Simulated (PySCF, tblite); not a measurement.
# C5H8NOSe radical: geometry, infrared bands and EPR parameters

What infrared bands and EPR parameters should C5H8NOSe radical (`[H]/N=[C]/[C@@H]1C[Se]CCO1`) show?

The runs use tblite 0.8.0 and PySCF 2.14.0, with density-fitted response routines of our own; the level of theory stands in each step. All values are computed, except where a source is named. Atoms count from 0, in the outputs and in this text.

### Step 1. Starting geometry

16 atoms, charge 0, multiplicity 2; geometry from: force field or distance geometry start.

Bonds of the start (Å): N0–C1 1.27, C1–C2 1.47, C2–C3 1.52, C3–Se4 1.94, Se4–C5 1.95, C5–C6 1.53, C6–O7 1.36, O7–C2 1.38, N0–H8 1.02, C2–H9 1.12, C3–H10 1.10, C3–H11 1.12, C5–H12 1.11, C5–H13 1.10, C6–H14 1.10, C6–H15 1.11.

### Step 2. Optimising the geometry with GFN2-xTB

Job settings and geometry (Å):

```
{"job": {"kind": "relax", "xc": "GFN2-xTB", "basis": "xTB"}, "charge": 0, "multiplicity": 2}
N      2.176900    -0.613200     0.337700
C      1.862200     0.213600    -0.575600
C      0.580000     0.920000    -0.677200
C      0.155100     1.618800     0.599500
Se    -1.040500     0.539100     1.681900
C     -1.590300    -0.938600     0.535400
C     -0.752500    -1.010100    -0.742300
O     -0.430200     0.198200    -1.271100
H      3.054800    -1.124800     0.451800
H      0.761800     1.778500    -1.368100
H     -0.338900     2.574300     0.365100
H      1.052100     1.823300     1.243000
H     -1.455900    -1.879300     1.105200
H     -2.665700    -0.859100     0.323800
H      0.070700    -1.715000    -0.572200
H     -1.447300    -1.516800    -1.448300
```

On the command line:

```
OMP_NUM_THREADS=1 python probes_run.py task.json out
```

One launch serves the whole session: the jobs run in the order shown.

Output:

```text
step      E/eV     max force
  0    -675.06956    3.455
  1    -675.20845    4.381
  2    -675.31508    0.912
  3    -675.34258    0.439
  4    -675.37942    0.339
  5    -675.39155    0.295
  6    -675.40071    0.288
  7    -675.40917    0.295
  8    -675.41783    0.243
  9    -675.42491    0.211
 10    -675.43153    0.246
 11    -675.44038    0.305
 12    -675.45482    0.323
 13    -675.47356    0.387
 14    -675.49112    0.451
 15    -675.51710    0.448
 16    -675.54417    0.532
 17    -675.56929    0.545
 18    -675.59978    0.442
 19    -675.62321    0.451
 20    -675.64481    0.362
 21    -675.65705    0.462
 22    -675.67802    0.350
 23    -675.69668    0.256
 24    -675.71074    0.242
 25    -675.72057    0.240
 26    -675.73135    0.221
 27    -675.73968    0.176
 28    -675.74535    0.166
 29    -675.74950    0.160
 30    -675.75282    0.162
 31    -675.75528    0.154
 32    -675.75768    0.117
 33    -675.76022    0.125
 34    -675.76236    0.102
 35    -675.76379    0.093
 36    -675.76490    0.092
 37    -675.76612    0.101
 38    -675.76745    0.093
 39    -675.76846    0.076
 40    -675.76897    0.057
 41    -675.76928    0.044
 42    -675.76965    0.048
 43    -675.77004    0.058
 44    -675.77037    0.053
 45    -675.77064    0.038
 46    -675.77090    0.042
 47    -675.77117    0.065
 48    -675.77140    0.056
 49    -675.77157    0.025
 50    -675.77168    0.020
 51    -675.77175    0.025
 52    -675.77181    0.027
 53    -675.77185    0.017
 54    -675.77189    0.016
 55    -675.77192    0.012
 56    -675.77194    0.015
 57    -675.77195    0.012
 58    -675.77197    0.012
 59    -675.77199    0.012
 60    -675.77202    0.013
 61    -675.77205    0.013
 62    -675.77208    0.012
 63    -675.77211    0.013
 64    -675.77214    0.014
 65    -675.77218    0.019
 66    -675.77222    0.020
 67    -675.77227    0.015
 68    -675.77230    0.012
 69    -675.77232    0.008
```

Step by step: (not every step is listed)

```
step  energy from step 0 (eV)  largest force (eV/Å)
   0                   0.0000                3.4550
   1                  -0.1389                4.3808
   2                  -0.2455                0.9119
   3                  -0.2730                0.4389
   4                  -0.3099                0.3389
   5                  -0.3220                0.2952
   6                  -0.3311                0.2876
   7                  -0.3396                0.2950
   8                  -0.3483                0.2433
  13                  -0.4040                0.3875
  18                  -0.5302                0.4418
  23                  -0.6271                0.2564
  28                  -0.6758                0.1662
  33                  -0.6907                0.1253
  38                  -0.6979                0.0926
  43                  -0.7005                0.0580
  48                  -0.7018                0.0562
  53                  -0.7023                0.0171
  58                  -0.7024                0.0117
  63                  -0.7025                0.0131
  64                  -0.7026                0.0137
  65                  -0.7026                0.0187
  66                  -0.7027                0.0198
  67                  -0.7027                0.0154
  68                  -0.7027                0.0122
  69                  -0.7028                0.0078
```

Distances of close pairs at the start and the end, largest changes first:

```
  bond  before (Å)  after (Å)  change (Å)
 C6–O7       1.358      1.409      +0.052
 C2–O7       1.376      1.415      +0.039
C3–H11       1.123      1.090      -0.033
 N0–C1       1.272      1.239      -0.032
 C1–C2       1.467      1.494      +0.027
 C2–C3       1.516      1.538      +0.022
 C2–H9       1.117      1.098      -0.019
C5–H12       1.108      1.089      -0.019
```

The next job starts from the end point, and lists it.

### Step 3. Vibrational analysis with GFN2-xTB

Job settings and geometry (Å):

```
{"job": {"kind": "ir", "xc": "GFN2-xTB", "basis": "xTB"}, "charge": 0, "multiplicity": 2}
N      1.985938    -0.678221     0.331156
C      1.910007     0.263292    -0.471388
C      0.607150     0.947690    -0.731408
C      0.082988     1.510390     0.600291
Se    -0.323523     0.076476     1.863428
C     -1.482595    -0.825007     0.555730
C     -0.715106    -1.061277    -0.736186
O     -0.329919     0.122422    -1.397195
H      2.863539    -1.139477     0.533445
H      0.751121     1.783260    -1.428992
H     -0.840337     2.066592     0.424363
H      0.828561     2.161890     1.055253
H     -1.802976    -1.770898     0.990855
H     -2.348492    -0.181520     0.385937
H      0.161461    -1.690171    -0.527961
H     -1.355417    -1.576499    -1.458737
```

Output:

```text
mode    cm-1     km/mol
  1      95.7      5.59
  2     131.6      0.57
  3     168.6      6.12
  4     233.2      3.45
  5     248.2      2.45
  6     308.6      3.43
  7     351.5     25.62
  8     385.4      6.71
  9     496.7      3.48
 10     549.5     10.51
 11     560.8      5.11
 12     709.9     47.90
 13     733.3     43.64
 14     783.4      5.95
 15     825.5      6.17
 16     891.5     13.40
 17     929.0     11.49
 18     949.3     15.08
 19     986.5      4.22
 20    1020.6     39.16
 21    1068.2     11.51
 22    1084.2     45.83
 23    1127.7     27.13
 24    1134.5      9.73
 25    1160.0      2.45
 26    1191.5      4.89
 27    1243.8     14.59
 28    1249.1     15.65
 29    1300.5     20.13
 30    1332.8      4.77
 31    1401.6      0.87
 32    1411.4      5.66
 33    1441.4      2.96
 34    1813.9    161.47
 35    2890.9     13.48
 36    2906.7     32.71
 37    2948.2     13.64
 38    2952.8     31.20
 39    2955.0     24.67
 40    2990.8     22.87
 41    2993.5      8.79
 42    3364.9      3.24
```

The strongest bands and the atoms that carry them (share of the mass-weighted mode):

```
cm⁻¹  km/mol                                 atoms
 710    47.9    C1 26 %, C3 19 %, O7 13 %, C2 11 %
 733    43.6                               H8 73 %
1021    39.2                      C2 36 %, C3 10 %
1084    45.8             H8 46 %, C1 17 %, N0 11 %
1128    27.1  H10 33 %, C2 16 %, H9 16 %, H11 15 %
1814   161.5                      C1 58 %, N0 40 %
2907    32.7                               H9 92 %
2953    31.2                              H15 83 %
```

### Step 4. g tensor and hyperfine couplings: B3LYP/def2-TZVP-core+pcH-1

The job, as its differences from that of step 3:

```diff
@@ -1,2 +1,2 @@
-{"job": {"kind": "ir", "xc": "GFN2-xTB", "basis": "xTB"}, "charge": 0, "multiplicity": 2}
+{"job": {"kind": "epr", "basis": "pcH-1"}, "charge": 0, "multiplicity": 2}
 N      1.985938    -0.678221     0.331156
```

Method: UKS B3LYP, def2-TZVP-core on Se, pcH-1 on C H N O, non-relativistic, mean-field spin-orbit, GIAO.

Output:

```text
UKS, coarse grid
  cycle   1  E = -2726.73831723  |g| = 1.51e+00
  cycle   2  E = -2726.62550639  |g| = 9.04e-01
  cycle   3  E = -2726.69872606  |g| = 6.56e-01
  cycle   4  E = -2726.83559566  |g| = 1.55e-01
  cycle   5  E = -2726.84150690  |g| = 7.74e-02
  cycle   6  E = -2726.84410542  |g| = 1.77e-02
  cycle   7  E = -2726.84421380  |g| = 4.40e-03
  cycle   8  E = -2726.84422342  |g| = 1.70e-03
  cycle   9  E = -2726.84422543  |g| = 7.73e-04
UKS, final grid
  cycle   1  E = -2726.84436999  |g| = 1.03e-03
  cycle   2  E = -2726.84436881  |g| = 2.00e-03
  cycle   3  E = -2726.84437059  |g| = 3.57e-04
  cycle   4  E = -2726.84437066  |g| = 1.19e-04
  cycle   5  E = -2726.84437069  |g| = 8.10e-05
  cycle   6  E = -2726.84437070  |g| = 2.21e-05
E = -2726.84437070 Eh   <S^2> = 0.7530 (exact 0.7500)
g shifts (ppm)      1          2          3
  rmc          -201       -201       -201
  gc             22         16         -6
  oz_so       -1921       2257       3869
  total       -2099       2073       3662
hyperfine (MHz)  atom isotope    a_iso     a_fc   dipolar eigenvalues
    0   14N      24.27      24.34    -17.30    -14.94     32.23
    1   13C     204.02     204.21    -52.65    -48.64    101.29
    2   13C      82.05      81.94    -10.75     -8.77     19.52
    3   13C       6.72       6.53     -2.91     -2.64      5.55
    4  77Se      10.23      14.38    -27.00    -24.04     51.04
    5   13C      -1.45      -1.51     -0.48     -0.10      0.58
    6   13C      -1.22      -1.26     -1.09     -0.66      1.75
    7   17O      -7.44      -7.41    -13.71      6.30      7.41
    8    1H     141.29     141.31    -17.60     -8.89     26.49
    9    1H      15.60      15.61     -7.02     -5.19     12.21
   10    1H      12.18      12.16     -2.22     -1.05      3.27
   11    1H      -1.73      -1.78     -3.19     -1.57      4.77
   12    1H      -0.14      -0.16     -0.92     -0.80      1.71
   13    1H       4.36       4.36     -1.04     -0.62      1.66
   14    1H       5.04       5.04     -4.32     -1.60      5.92
   15    1H       0.97       0.97     -1.24     -1.15      2.39
```

It took 3.4 min on 1 thread of INTEL XEON PLATINUM 8581C at 2.10GHz, shared host; peak memory 1.5 GiB.

Principal g values 2.00022, 2.00439, 2.00598; g(iso) = 2.00353, against 2.00232 for a free electron.

Hyperfine couplings, nucleus by nucleus at this fixed geometry (no averaging over rotations):

```
nuclei  isotope  a(iso) (MHz)  a(iso) (G, at g = 2.0023)  largest dipolar term (MHz)
    C1      13C         204.0                       72.8                       101.3
    H8       1H         141.3                       50.4                        26.5
    C2      13C          82.1                       29.3                        19.5
    N0      14N          24.3                        8.7                        32.2
    H9       1H          15.6                        5.6                        12.2
   H10       1H          12.2                        4.3                         3.3
   Se4     77Se          10.2                        3.7                        51.0
    O7      17O          -7.4                       -2.7                       -13.7
    C3      13C           6.7                        2.4                         5.6
   H14       1H           5.0                        1.8                         5.9
   H13       1H           4.4                        1.6                         1.7
   H11       1H          -1.7                       -0.6                         4.8
    C5      13C          -1.4                       -0.5                         0.6
    C6      13C          -1.2                       -0.4                         1.8
```

Mulliken spin populations:

N0 0.21; C1 0.62; C2 0.03; C3 0.02; Se4 0.04; C5 0.00; C6 0.00; O7 0.03; H8 0.04; H9 0.00; H10 0.01; H11 0.00; H12 0.00; H13 0.00; H14 0.00; H15 0.00

In first order the couplings over 0.8 MHz of 1H, 14N give 384 distinct lines over 82.0 G.

Orbitals, density, ELF and potential are computed afterwards from the orbital file.

ELF in a plane through or near 5 of the atoms.

Values, 10 rows by 14 columns:
```
0.00 0.00 0.00 0.00 0.00 0.00 0.00 0.00 0.00 0.00 0.00 0.00 0.00 0.00
0.00 0.00 0.00 0.00 0.00 0.00 0.00 0.00 0.00 0.00 0.00 0.00 0.00 0.00
0.00 0.00 0.00 0.07 0.13 0.12 0.53 0.13 0.00 0.00 0.01 0.00 0.00 0.00
0.00 0.00 0.01 0.97 1.00 0.79 0.61 0.23 0.09 0.41 0.78 0.14 0.00 0.00
0.00 0.00 0.00 0.38 0.84 0.61 0.84 0.49 0.66 0.65 0.61 0.12 0.02 0.00
0.00 0.00 0.02 0.13 0.19 0.05 0.10 0.38 0.50 0.58 0.99 0.96 0.18 0.00
0.00 0.00 0.02 0.16 0.62 0.26 0.91 0.10 0.10 0.03 0.23 0.25 0.01 0.00
0.00 0.00 0.00 0.30 0.97 0.91 0.59 0.10 0.05 0.02 0.00 0.00 0.00 0.00
0.00 0.00 0.00 0.05 0.76 0.42 0.02 0.00 0.00 0.00 0.00 0.00 0.00 0.00
0.00 0.00 0.00 0.00 0.00 0.00 0.00 0.00 0.00 0.00 0.00 0.00 0.00 0.00
```
The map spans 10.2 Å across and 10.0 Å up, centred on the molecule. Atoms in the plane (x, y in Å): N0 (-1.3, -1.6), C5 (1.7, 0.3), H8 (-1.7, -2.4), H11 (-1.9, 1.5), H12 (2.5, -0.3).

On the surface of density 0.002 e/bohr³ the electrostatic potential runs from -1.26 V near O7 to 1.52 V near H8.

The spin density lies nearest to C1 52 %; N0 23 %; C2 6 %.

### Step 5. Results

| quantity | value |
| --- | --- |
| strongest single infrared mode (GFN2-xTB) | 1814 cm⁻¹, 161 km/mol |
| zero-point energy (GFN2-xTB) | 76.2 kcal/mol |
| g(iso) (B3LYP) | 2.00353 |
| ⟨S²⟩ | 0.753 (exact 0.75) |
| largest a(iso) | 13C on C1, 204.0 MHz |
| potential on the surface of density 0.002 e/bohr³, 1st and 99th percentile | -1.26 V and 1.52 V |

In words: Over 69 steps the energy fell by 0.703 eV; of the close pairs, C6–O7 changed most, 1.358 to 1.409 Å. No mode is imaginary among the 42: a minimum at this level. The strongest single mode, at 1814 cm⁻¹, moves mainly C1 and N0. GFN2-xTB is a fitted tight-binding method: band positions and strengths are rough. Its intensities can rank the bands wrongly. The largest share of the spin, 0.62 e, sits on C1. The isotropic g lies 1.2 ppt above the free-electron value. The hyperfine terms hold no scalar relativity, which the heavier nuclei need. These values are for one conformer; the search (at its own cheap level) found 2 more, at 0.37, 4.59 kcal/mol, and measured spectra average over such forms.

Hardware for the timed runs behind this: one thread of Intel Xeon Platinum 8581C. The machines were shared with other jobs.
